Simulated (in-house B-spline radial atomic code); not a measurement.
# Ts⁹⁺: density, ELF and screening along the radius, part 2 of 2

Aim: the shell structure of Ts⁹⁺ in the radial density, the electron localisation function and the screened nuclear charge, under several settings.

Calculated with an in-house B-spline radial atomic code; several methods, spin-polarised, as named in each step. Aim: the shell structure of Ts⁹⁺ in the radial density, the electron localisation function and the screened nuclear charge, under several settings. The steps go on from the part before.

### 4 PBE, X2C, [Rn] 5f14 6d6 7s1 7p1

Settings of the run:

```ini
Z = 117
electrons = 108.0
configuration = [Rn] 5f14 6d6 7s1 7p1
hamiltonian = x2c
method = pbe,pbe
spin_polarised = True
nucleus = fermi
rms_radius = 6.128898200322215
mass_number = 294
atomic_mass = 294.21084
speed_of_light = 137.035999084
```

From the record:

```text
{
  "status": "converged",
  "scf [iteration, energy, orbital gradient]": [
    [1, -52996.3196372, 3.9],
    [2, -53020.9079705, 0.72],
    [3, -53028.1455257, 0.182],
    [4, -53028.4963445, 0.0769],
    [5, -53028.5320883, 0.0203],
    [6, -53028.5361714, 0.00286],
    [7, -53028.5362819, 0.00128],
    [8, -53028.5363136, 9.6e-06],
    [9, -53028.5363136, 1.44e-06],
    [10, -53028.5363136, 1.07e-07]
  ],
  "energy [hartree]": {"total": -53028.5363136, "kinetic": 79936.3019149, "nuclear": -150342.053313, "coulomb": 18164.204701, "xc": -786.989616903},
  "orbitals [hartree, bohr; first row names the columns]": [
    ["name", "occ", "eps", "<r>"],
    ["1s up", 1.0, -7932.5712, 0.0078915],
    ["1s down", 1.0, -7932.566, 0.0078915],
    ["2s up", 1.0, -1654.7126, 0.036409],
    ["2s down", 1.0, -1654.6993, 0.036409],
    ["2p up", 3.0, -1226.5235, 0.037834],
    ["2p down", 3.0, -1226.5108, 0.037834],
    ["3s up", 1.0, -452.31642, 0.098259],
    ["3s down", 1.0, -452.30934, 0.098259],
    ["3p up", 3.0, -338.61907, 0.10837],
    ["3p down", 3.0, -338.61228, 0.10837],
    ["3d up", 5.0, -266.45061, 0.10239],
    ["3d down", 5.0, -266.44029, 0.10239],
    ["4s up", 1.0, -135.95763, 0.21123],
    ["4s down", 1.0, -135.94538, 0.21123],
    ["4p up", 3.0, -99.059551, 0.23871],
    ["4p down", 3.0, -99.048623, 0.23871],
    ["4d up", 5.0, -72.154481, 0.24986],
    ["4d down", 5.0, -72.141775, 0.24984],
    ["5s up", 1.0, -40.653045, 0.41476],
    ["5s down", 1.0, -40.627909, 0.41478],
    ["5p up", 3.0, -28.136634, 0.48069],
    ["5p down", 3.0, -28.113836, 0.48069],
    ["4f up", 7.0, -49.679408, 0.23641],
    ["4f down", 7.0, -49.667244, 0.2364],
    ["5d up", 5.0, -18.273582, 0.54407],
    ["5d down", 5.0, -18.249982, 0.54372],
    ["6s up", 1.0, -12.176496, 0.81938],
    ["6s down", 1.0, -12.101571, 0.81549],
    ["6p up", 3.0, -8.4785326, 0.99299],
    ["6p down", 3.0, -8.3493044, 0.98634],
    ["5f up", 7.0, -9.8338828, 0.62329],
    ["5f down", 7.0, -9.7989122, 0.62106],
    ["6d up", 5.0, -5.5329528, 1.2312],
    ["6d down", 1.0, -5.3604426, 1.2261],
    ["7s up", 1.0, -4.8772735, 1.5954],
    ["7p up", 1.0, -3.7384331, 1.9255]
  ],
  "sum_r [bohr^k]": {"-1": 1415.437, "1": 46.18829, "2": 38.93863}
}
```

Wall time 0.37 s (1 thread, shared host).

The record's radial tables, every 4th point:

```csv
r (bohr),4πr²n (1/bohr),ELF,screened charge r·V (e),reduced gradient s,4πr²(n↑−n↓)
0.00255,224.7,0.9960,113.9,0.8296,0.02381
0.00627,193.6,0.7974,110.4,0.8777,0.009875
0.0154,180.5,0.4137,103.4,0.3335,0.03988
0.0380,221.1,0.5614,90.16,0.4987,0.2027
0.0935,243.3,0.6834,68.62,0.3351,0.1248
0.230,180.4,0.6896,41.62,0.3484,0.3798
0.566,72.77,0.6038,19.16,0.3781,0.4888
1.39,10.26,0.4802,9.801,0.8188,4.899
3.43,0.03687,0.02529,9.001,10.20,0.03634
```

### 5 r2SCAN, non-rel., [Rn] 5f14 6d6 7s1 8f1

Settings of the run:

```ini
Z = 117
electrons = 108.0
configuration = [Rn] 5f14 6d6 7s1 8f1
hamiltonian = nr
method = r2scan
spin_polarised = True
```

From the record:

```text
{
  "status": "converged",
  "scf [iteration, energy, orbital gradient]": [
    [1, -45381.5447503, 0.248],
    [2, -45381.564183, 0.00432],
    [3, -45381.5643835, 0.00154],
    [4, -45381.5643866, 0.000734],
    [5, -45381.564387, 4.11e-05],
    [6, -45381.564387, 2.37e-05],
    [7, -45381.564387, 2.99e-06],
    [8, -45381.564387, 3.62e-07]
  ],
  "energy [hartree]": {"total": -45381.564387, "kinetic": 45374.9053097, "nuclear": -106872.81001, "coulomb": 16754.4552059, "xc": -638.114892168},
  "orbitals [hartree, bohr; first row names the columns]": [
    ["name", "occ", "eps", "<r>"],
    ["1s up", 1.0, -6091.3678, 0.012905],
    ["1s down", 1.0, -6091.3667, 0.012905],
    ["2s up", 1.0, -1115.8426, 0.053547],
    ["2s down", 1.0, -1115.8193, 0.053547],
    ["2p up", 3.0, -1087.7176, 0.045042],
    ["2p down", 3.0, -1087.7002, 0.045042],
    ["3s up", 1.0, -310.03962, 0.13093],
    ["3s down", 1.0, -310.03216, 0.13093],
    ["3p up", 3.0, -295.58719, 0.1235],
    ["3p down", 3.0, -295.58016, 0.1235],
    ["3d up", 5.0, -268.58849, 0.10609],
    ["3d down", 5.0, -268.57508, 0.10609],
    ["4s up", 1.0, -94.130156, 0.26798],
    ["4s down", 1.0, -94.123805, 0.26796],
    ["4p up", 3.0, -86.899583, 0.26463],
    ["4p down", 3.0, -86.89078, 0.26462],
    ["4d up", 5.0, -73.305065, 0.25533],
    ["4d down", 5.0, -73.290775, 0.25532],
    ["5s up", 1.0, -28.460143, 0.51686],
    ["5s down", 1.0, -28.435584, 0.51706],
    ["5p up", 3.0, -25.183358, 0.52673],
    ["5p down", 3.0, -25.158396, 0.52686],
    ["4f up", 7.0, -54.158214, 0.23355],
    ["4f down", 7.0, -54.143001, 0.23354],
    ["5d up", 5.0, -19.187128, 0.54907],
    ["5d down", 5.0, -19.159438, 0.54892],
    ["6s up", 1.0, -9.3330782, 1.0198],
    ["6s down", 1.0, -9.1749784, 1.0153],
    ["6p up", 3.0, -8.1056103, 1.0733],
    ["6p down", 3.0, -7.9376864, 1.0683],
    ["5f up", 7.0, -11.364851, 0.59992],
    ["5f down", 7.0, -11.328197, 0.5984],
    ["6d up", 5.0, -6.000768, 1.2092],
    ["6d down", 1.0, -5.8143253, 1.203],
    ["7s up", 1.0, -4.1242055, 1.8956],
    ["8f up", 1.0, -1.3811166, 4.6697]
  ],
  "sum_r [bohr^k]": {"-1": 913.4428, "1": 50.76039, "2": 62.1515}
}
```

It took 0.44 s on 1 thread, shared host.

Meta-GGA runs start from a PBE run whose iterations are not counted.

The record's radial tables, every 4th point:

```csv
r (bohr),4πr²n (1/bohr),ELF,screened charge r·V (e),reduced gradient s,4πr²(n↑−n↓)
0.00319,70.76,0.9966,114.1,0.4573,0.005533
0.00848,151.7,0.9209,109.9,0.6271,0.007461
0.0225,163.7,0.4025,100.5,0.3120,0.02777
0.0597,203.9,0.4118,82.17,0.3523,0.3943
0.158,175.9,0.3743,54.41,0.2658,0.4516
0.421,83.11,0.4694,26.52,0.1353,1.599
1.12,20.85,0.6654,11.39,0.5210,5.068
2.96,0.1916,0.03929,9.345,5.607,0.1875
7.86,0.01710,0.001358,9.001,11.37,0.01710
```

### 6 r2SCAN, X2C, [Rn] 5f14 6d6 7s1 7f1

Settings of the run:

```ini
Z = 117
electrons = 108.0
configuration = [Rn] 5f14 6d6 7s1 7f1
hamiltonian = x2c
method = r2scan
spin_polarised = True
nucleus = fermi
rms_radius = 6.128898200322215
mass_number = 294
atomic_mass = 294.21084
speed_of_light = 137.035999084
```

From the record:

```text
{
  "status": "converged",
  "scf [iteration, energy, orbital gradient]": [
    [1, -53021.9682026, 0.312],
    [2, -53021.9977546, 0.00318],
    [3, -53021.9978656, 0.00132],
    [4, -53021.9978678, 0.000671],
    [5, -53021.9978684, 3.22e-05],
    [6, -53021.9978684, 1.15e-05],
    [7, -53021.9978684, 4.54e-06],
    [8, -53021.9978684, 1.62e-07]
  ],
  "energy [hartree]": {"total": -53021.9978684, "kinetic": 79896.6024817, "nuclear": -150280.363697, "coulomb": 18143.7877378, "xc": -782.024390781},
  "orbitals [hartree, bohr; first row names the columns]": [
    ["name", "occ", "eps", "<r>"],
    ["1s up", 1.0, -7938.8087, 0.007893],
    ["1s down", 1.0, -7938.8042, 0.007893],
    ["2s up", 1.0, -1657.8446, 0.036406],
    ["2s down", 1.0, -1657.8262, 0.036406],
    ["2p up", 3.0, -1228.8481, 0.037838],
    ["2p down", 3.0, -1228.8313, 0.037837],
    ["3s up", 1.0, -454.14019, 0.09823],
    ["3s down", 1.0, -454.13384, 0.098231],
    ["3p up", 3.0, -340.00159, 0.10835],
    ["3p down", 3.0, -339.99537, 0.10835],
    ["3d up", 5.0, -267.42734, 0.10243],
    ["3d down", 5.0, -267.4144, 0.10243],
    ["4s up", 1.0, -137.02081, 0.21122],
    ["4s down", 1.0, -137.00592, 0.21123],
    ["4p up", 3.0, -99.927377, 0.23845],
    ["4p down", 3.0, -99.917228, 0.23845],
    ["4d up", 5.0, -72.760622, 0.24971],
    ["4d down", 5.0, -72.747078, 0.2497],
    ["5s up", 1.0, -41.132459, 0.41609],
    ["5s down", 1.0, -41.094901, 0.41617],
    ["5p up", 3.0, -28.636475, 0.48115],
    ["5p down", 3.0, -28.604795, 0.48133],
    ["4f up", 7.0, -50.087607, 0.23646],
    ["4f down", 7.0, -50.07282, 0.23644],
    ["5d up", 5.0, -18.656436, 0.54397],
    ["5d down", 5.0, -18.628049, 0.54386],
    ["6s up", 1.0, -12.432046, 0.82252],
    ["6s down", 1.0, -12.355603, 0.81697],
    ["6p up", 3.0, -8.7233407, 0.99521],
    ["6p down", 3.0, -8.5670542, 0.98487],
    ["5f up", 7.0, -10.076889, 0.62309],
    ["5f down", 7.0, -10.036529, 0.62085],
    ["6d up", 5.0, -5.718774, 1.2245],
    ["6d down", 1.0, -5.4997233, 1.2166],
    ["7s up", 1.0, -4.9980935, 1.5773],
    ["7f up", 1.0, -1.9499375, 3.1412]
  ],
  "sum_r [bohr^k]": {"-1": 1414.753, "1": 47.35068, "2": 45.64873}
}
```

Wall time 0.56 s (1 thread, shared host).

Fields along the radius, from the same record (one point in 4):

```csv
r (bohr),4πr²n (1/bohr),ELF,screened charge r·V (e),reduced gradient s,4πr²(n↑−n↓)
0.00289,228.2,0.9937,113.6,0.8267,0.02338
0.00741,177.7,0.6216,109.5,0.8637,0.0002516
0.0190,213.4,0.6064,101.0,0.2891,0.03793
0.0488,192.6,0.3377,85.10,0.3872,0.3461
0.125,183.0,0.3898,60.27,0.3905,0.08441
0.321,92.50,0.3093,32.62,0.4442,0.3815
0.824,35.42,0.4543,13.65,0.4710,1.876
2.11,1.072,0.04273,9.340,2.459,0.8218
5.42,0.02589,0.001438,9.001,9.638,0.02589
```

### 7 The runs side by side

This closing draws on all 2 parts.

| run | total energy (hartree) | highest level (eV) | radius holding 50 / 90 / 99 % (bohr) | radius at n = 0.001 (bohr) | ELF minima on the full grid (bohr) |
| --- | --- | --- | --- | --- | --- |
| LDA (VWN5), non-rel., [Rn] 5f14 6d7 7s1 | -45372.0503 | -105.95 | 0.291 / 1.04 / 1.88 | 3.03 | 0.019, 0.060, 0.15, 0.36, 0.89, 2.2 |
| Hartree-Fock, X2C, [Xe] 4f14 5d10 5f14 6s2 6p5 6d6 7s2 7f1 | -53001.8369 | -55.689 | 0.279 / 1.01 / 2.26 | 4.22 | 0.012, 0.049, 0.13, 0.32, 0.83, 2.7 |
| PBE, X2C, [Rn] 5f14 6d6 7s1 7p1 | -53028.5363 | -101.73 | 0.279 / 0.995 / 1.93 | 3.07 | 0.012, 0.048, 0.15, 0.36, 0.71 |
| r2SCAN, non-rel., [Rn] 5f14 6d6 7s1 8f1 | -45381.5644 | -37.582 | 0.291 / 1.04 / 2.42 | 5.26 | 0.018, 0.060, 0.16, 0.33, 0.87, 3.8 |
| r2SCAN, X2C, [Rn] 5f14 6d6 7s1 7f1 | -53021.9979 | -53.061 | 0.279 / 0.997 / 2.16 | 4.20 | 0.012, 0.049, 0.12, 0.32, 0.82, 2.7 |

What this shows: In the first run ELF has 6 minima on the grid, which mark the borders between shells. On the record's full grid the screened charge (r times the electrostatic potential) falls from 116.8 near the nucleus to 9.00 at 6.8 bohr; far out it tends to the net charge, 9. The radius that holds 99 % of the electrons runs from 1.88 bohr (LDA (VWN5), non-rel., [Rn] 5f14 6d7 7s1) to 2.42 bohr (r2SCAN, non-rel., [Rn] 5f14 6d6 7s1 8f1). The grid is coarse (about 25 % a step), so the places of minima are rough. For X2C runs ELF uses the non-relativistic kinetic energy density, and the fields carry no picture-change correction.
